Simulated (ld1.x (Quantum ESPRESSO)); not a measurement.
# Pseudopotential generation for Pa: PAW, PBE, part 2 of 2

Task: generate the file, and judge it by its errors in other configurations, its logarithmic derivatives, its ghosts and its cutoff.

ld1.x (Quantum ESPRESSO) 7.5; PBE, scalar-relativistic. The steps go on from the part before.

## 3. Transferability test

Contents of Pa.test.in:

```
 &input
   title='Pa', zed=91., rel=1, dft='PBE', iswitch=2,
   config='[Rn] 5f2 6d1 7s2 7p0'
 /
 &test
   file_pseudo='Pa.UPF', nconf=8,
   configts(1)='5f2 6s2 6p6 6d1 7s2 7p0',
   configts(2)='5f2 6s2 6p6 6d1 7s1 7p0',
   configts(3)='5f2 6s2 6p6 6d1 7s0 7p0',
   configts(4)='5f2 6s2 6p6 6d0 7s0 7p0',
   configts(5)='5f2 6s2 6p6 6d1.5 7s1.5 7p0',
   configts(6)='5f2 6s2 6p6 6d2 7s0 7p0',
   configts(7)='5f2 6s2 6p6 6d2 7s1 7p0',
   configts(8)='5f2 6s2 6p6 6d1 7s0 7p1'
 /
```

The run is started by

```
$ ld1.x < Pa.test.in > Pa.test.out
```

Pa.test.out, the pseudopotential blocks:

```text
     ---------------------- Testing the pseudopotential ----------------------

     Pa
     scalar relativistic calculation

     atomic number is 91.00   valence charge is 13.00
     dft =SLA  PW   PBX  PBC   lsd =0 sic =0 latt =0  beta=0.20 tr2=1.0E-14
     mesh =1291 r(mesh) = 100.90107 xmin = -7.00 dx = 0.01250

     n l     nl             e AE (Ry)        e PS (Ry)    De AE-PS (Ry)
     4 3     5F   1( 2.00)       -0.17264       -0.17260       -0.00004
     1 0     6S   1( 2.00)       -3.35697       -3.35693       -0.00004
     2 1     6P   1( 6.00)       -1.64627       -1.64624       -0.00003
     3 2     6D   1( 1.00)       -0.17386       -0.17386        0.00000
     2 0     7S   1( 2.00)       -0.30586       -0.30585       -0.00001
     3 1     7P   1( 0.00)       -0.08557       -0.08557       -0.00000

     eps = 9.9E-15  iter = 10

     Etot =  -54411.832581 Ry,  -27205.916291 Ha, -740310.696359 eV
     Etotps =  -995.640798 Ry,    -497.820399 Ha,  -13546.383152 eV

     Ekin =     177.562343 Ry,      88.781172 Ha,    2415.858752 eV
     Encl =    -319.315752 Ry,    -159.657876 Ha,   -4344.512132 eV
     Ehrt =      71.466232 Ry,      35.733116 Ha,     972.347628 eV
     Ecxc =    -925.353621 Ry,    -462.676811 Ha,  -12590.077398 eV
     (Ecc =     -73.906175 Ry,     -36.953087 Ha,   -1005.544736 eV)

     ---------------------- End of pseudopotential test ----------------------

     ---------------------- Testing the pseudopotential ----------------------

     Pa
     [...]
     n l     nl             e AE (Ry)        e PS (Ry)    De AE-PS (Ry)
     4 3     5F   1( 2.00)       -0.60702       -0.61895        0.01193  !
     1 0     6S   1( 2.00)       -3.79527       -3.80806        0.01280  !
     2 1     6P   1( 6.00)       -2.08426       -2.09551        0.01125  !
     3 2     6D   1( 1.00)       -0.57425       -0.57891        0.00466
     2 0     7S   1( 1.00)       -0.67047       -0.67540        0.00493
     3 1     7P   1( 0.00)       -0.38894       -0.39188        0.00294

     eps = 4.5E-15  iter = 18

     Etot =  -54411.348346 Ry,  -27205.674173 Ha, -740304.108003 eV
     Etotps =  -995.154235 Ry,    -497.577118 Ha,  -13539.763134 eV
     dEtot_ae =       0.484235 Ry
     dEtot_ps =       0.486562 Ry,   Delta E=      -0.002327 Ry

     [...]
     ---------------------- End of pseudopotential test ----------------------

     ---------------------- Testing the pseudopotential ----------------------

     Pa
     [...]
     n l     nl             e AE (Ry)        e PS (Ry)    De AE-PS (Ry)
     4 3     5F   1( 2.00)       -1.10799       -1.13755        0.02955  !
     1 0     6S   1( 2.00)       -4.30228       -4.33373        0.03145  !
     2 1     6P   1( 6.00)       -2.58686       -2.61480        0.02794  !
     3 2     6D   1( 1.00)       -1.02887       -1.03493        0.00606  !
     2 0     7S   1( 0.00)       -1.07505       -1.08900        0.01395  !
     3 1     7P   1( 0.00)       -0.73429       -0.74537        0.01109  !

     eps = 5.2E-15  iter = 17

     Etot =  -54410.479229 Ry,  -27205.239614 Ha, -740292.283059 eV
     Etotps =  -994.275549 Ry,    -497.137775 Ha,  -13527.808002 eV
     dEtot_ae =       1.353353 Ry
     dEtot_ps =       1.365248 Ry,   Delta E=      -0.011896 Ry

     [...]
     ---------------------- End of pseudopotential test ----------------------

     ---------------------- Testing the pseudopotential ----------------------

     Pa
     [...]
     n l     nl             e AE (Ry)        e PS (Ry)    De AE-PS (Ry)
     4 3     5F   1( 2.00)       -1.78363       -1.77752       -0.00611  !
     1 0     6S   1( 2.00)       -4.99001       -4.98617       -0.00384
     2 1     6P   1( 6.00)       -3.25287       -3.25102       -0.00185
     3 2     6D   1( 0.00)       -1.61067       -1.57124       -0.03943  !
     2 0     7S   1( 0.00)       -1.57433       -1.57315       -0.00117
     3 1     7P   1( 0.00)       -1.15509       -1.15628        0.00119

     eps = 3.8E-15  iter = 20

     Etot =  -54409.164568 Ry,  -27204.582284 Ha, -740274.396186 eV
     Etotps =  -992.973299 Ry,    -496.486649 Ha,  -13510.089983 eV
     dEtot_ae =       2.668014 Ry
     dEtot_ps =       2.667499 Ry,   Delta E=       0.000515 Ry

     [...]
     ---------------------- End of pseudopotential test ----------------------

     ---------------------- Testing the pseudopotential ----------------------

     Pa
     [...]
     n l     nl             e AE (Ry)        e PS (Ry)    De AE-PS (Ry)
     4 3     5F   1( 2.00)       -0.14272       -0.14031       -0.00241
     1 0     6S   1( 2.00)       -3.32429       -3.32144       -0.00285
     2 1     6P   1( 6.00)       -1.61674       -1.61412       -0.00262
     3 2     6D   1( 1.50)       -0.15634       -0.15636        0.00002
     2 0     7S   1( 1.50)       -0.29334       -0.29235       -0.00099
     3 1     7P   1( 0.00)       -0.08047       -0.08016       -0.00031

     eps = 4.0E-16  iter = 18

     Etot =  -54411.765382 Ry,  -27205.882691 Ha, -740309.782067 eV
     Etotps =  -995.573800 Ry,    -497.786900 Ha,  -13545.471611 eV
     dEtot_ae =       0.067199 Ry
     dEtot_ps =       0.066997 Ry,   Delta E=       0.000202 Ry

     [...]
     ---------------------- End of pseudopotential test ----------------------

     ---------------------- Testing the pseudopotential ----------------------

     Pa
     [...]
     n l     nl             e AE (Ry)        e PS (Ry)    De AE-PS (Ry)
     4 3     5F   1( 2.00)       -0.52259       -0.54015        0.01756  !
     1 0     6S   1( 2.00)       -3.70480       -3.72269        0.01789  !
     2 1     6P   1( 6.00)       -2.00185       -2.01699        0.01514  !
     3 2     6D   1( 2.00)       -0.51815       -0.52831        0.01016  !
     2 0     7S   1( 0.00)       -0.62809       -0.63442        0.00633  !
     3 1     7P   1( 0.00)       -0.36136       -0.36497        0.00361

     eps = 5.6E-15  iter = 21

     Etot =  -54411.245377 Ry,  -27205.622688 Ha, -740302.707037 eV
     Etotps =  -995.053055 Ry,    -497.526527 Ha,  -13538.386502 eV
     dEtot_ae =       0.587204 Ry
     dEtot_ps =       0.587743 Ry,   Delta E=      -0.000539 Ry

     [...]
     ---------------------- End of pseudopotential test ----------------------

     ---------------------- Testing the pseudopotential ----------------------

     Pa
     [...]
     n l     nl             e AE (Ry)        e PS (Ry)    De AE-PS (Ry)
     4 3     5F   1( 2.00)       -0.11614       -0.11061       -0.00553  !
     1 0     6S   1( 2.00)       -3.29509       -3.28843       -0.00665  !
     2 1     6P   1( 6.00)       -1.59031       -1.58410       -0.00621  !
     3 2     6D   1( 2.00)       -0.14096       -0.14014       -0.00082
     2 0     7S   1( 1.00)       -0.28225       -0.27992       -0.00233
     3 1     7P   1( 0.00)       -0.07635       -0.07558       -0.00077

     eps = 9.3E-15  iter = 24

     Etot =  -54411.695862 Ry,  -27205.847931 Ha, -740308.836199 eV
     Etotps =  -995.504855 Ry,    -497.752427 Ha,  -13544.533555 eV
     dEtot_ae =       0.136719 Ry
     dEtot_ps =       0.135943 Ry,   Delta E=       0.000776 Ry

     [...]
     ---------------------- End of pseudopotential test ----------------------

     ---------------------- Testing the pseudopotential ----------------------

     Pa
     [...]
     n l     nl             e AE (Ry)        e PS (Ry)    De AE-PS (Ry)
     4 3     5F   1( 2.00)       -0.69980       -0.71387        0.01407  !
     1 0     6S   1( 2.00)       -3.89187       -3.90838        0.01651  !
     2 1     6P   1( 6.00)       -2.17818       -2.19344        0.01527  !
     3 2     6D   1( 1.00)       -0.64583       -0.65004        0.00422
     2 0     7S   1( 0.00)       -0.72650       -0.73314        0.00664  !
     3 1     7P   1( 1.00)       -0.43921       -0.44335        0.00414

     eps = 5.3E-15  iter = 29

     Etot =  -54411.063845 Ry,  -27205.531922 Ha, -740300.237167 eV
     Etotps =  -994.867421 Ry,    -497.433711 Ha,  -13535.860830 eV
     dEtot_ae =       0.768736 Ry
     dEtot_ps =       0.773376 Ry,   Delta E=      -0.004640 Ry

     [...]
     ---------------------- End of pseudopotential test ----------------------
```

Excitation and ionisation energies from 5f2 6s2 6p6 6d1 7s2 7p0, with the error of the potential.

| valence configuration | charge | ΔE all-electron (eV) | error AE − PS (meV) |
| --- | --- | --- | --- |
| 5f2 6s2 6p6 6d1 7s1 7p0 | +1 | 6.588 | -32 |
| 5f2 6s2 6p6 6d1 7s0 7p0 | +2 | 18.413 | -162 |
| 5f2 6s2 6p6 6d0 7s0 7p0 | +3 | 36.300 | +7.0 |
| 5f2 6s2 6p6 6d1.5 7s1.5 7p0 | 0 | 0.914 | +2.7 |
| 5f2 6s2 6p6 6d2 7s0 7p0 | +1 | 7.989 | -7.3 |
| 5f2 6s2 6p6 6d2 7s1 7p0 | 0 | 1.860 | +11 |
| 5f2 6s2 6p6 6d1 7s0 7p1 | +1 | 10.459 | -63 |

## 4. Logarithmic derivatives

Taken from the files of the generation run. The phase is arctan(r·u′/u) with u = r·R, unwrapped, with energies in Ry. A pole is an energy at which the radial function vanishes at the test radius. The pseudo phase is shifted by a multiple of π to meet the all-electron one at the reference energy. Levels narrower than the energy grid can be missing from the poles. Left out: p, where the overlap operator is not positive , so their phases aren't trusted. The last column is the largest difference on the grid between −1 and +1 Ry.

```tsv
channel	radius (bohr)	reference (Ry)	poles AE	poles PS	window around the reference with phases within 0.05 rad (Ry)	largest difference near zero (rad)
s	4.93	-0.31	-3.35, 0.02, 2.41	-3.35, 0.02, 2.38, 4.61	below 3.4	0.014
d	4.93	-0.17	-0.04, 1.75, 4.72	-0.01, 4.61	-0.2 to 0.0	2.427
f	4.93	-0.17	-0.16, 1.31, 3.55	-0.16, 1.31, 3.55	below 4.9	0.000
```

Phases (rad) along the scan:

```
E (Ry)    d AE    d PS     s AE     s PS
 -5.00   1.479   1.480    1.477    1.477
 -4.48   1.474   1.475    1.471    1.471
 -3.96   1.468   1.469    1.464    1.464
 -3.44   1.460   1.462    1.455    1.455
 -2.92   1.450   1.453   -1.698   -1.698
 -2.40   1.437   1.441   -1.714   -1.714
 -1.88   1.419   1.425   -1.738   -1.738
 -1.36   1.389   1.401   -1.781   -1.781
 -0.84   1.329   1.352   -1.899   -1.899
 -0.32   0.896   0.980   -4.031   -4.031
  0.20  -1.799  -1.690   -4.798   -4.798
  0.72  -3.250  -1.826   -5.074   -5.075
  1.24  -4.565  -2.068   -7.240   -7.253
  1.76  -4.715  -3.263   -7.734   -7.738
  2.28  -4.815  -4.327   -7.837   -7.841
  2.80  -5.061  -4.536   -7.901   -7.910
  3.32  -7.423  -4.618   -7.983   -8.022
  3.84  -7.746  -4.664   -8.283   -9.953
  4.36  -7.822  -4.698  -10.626  -10.926
  4.88  -7.867  -4.729  -10.884  -11.091
```

## 5. Plane-wave convergence, by spherical Bessel functions

A separate test, outside the generator: the pseudo-atom's Hamiltonian at the reference potential is diagonalised in spherical Bessel functions j_l(qr) that vanish at 20 bohr, with q² up to the cutoff.

No cutoffs are read. The overlap operator is not positive in p (lowest eigenvalue -0.033), so the test is not defined there. Ghost test: ghost state, bound below the all-electron valence or empty levels of the same l: d at -17386.9 eV (p not tested).

## 6. Results

This closing draws on all 2 parts.

```
                                                quantity                                  value
                                                 cutoffs                         not determined
                                            bound ghosts                      d at -17386.91 eV
                            largest test error (AE − PS)  -162 meV, for 5f2 6s2 6p6 6d1 7s0 7p0
largest phase difference near zero energy, channels read                              2.427 rad
         lowest eigenvalue of the overlap (Bessel basis)                             -0.033 (p)
```

In words: It has a bound ghost (d), a state that the atom doesn't have, and that rules the file out. The overlap operator is not positive definite in p, so a plane-wave run would break down once the basis is large enough. By total energies transferability is poor: the largest error is 162 meV on 18.4 eV, for 5f2 6s2 6p6 6d1 7s0 7p0. No cutoffs are read. Of the channels read, d scatters worst near zero energy, by up to 2.43 rad. All of this concerns the isolated atom, not yet a solid.

Cost: the calculation behind this took 2.9 s of wall time on one thread of Arm Neoverse V2. The machine was shared with other jobs, which can slow a run.
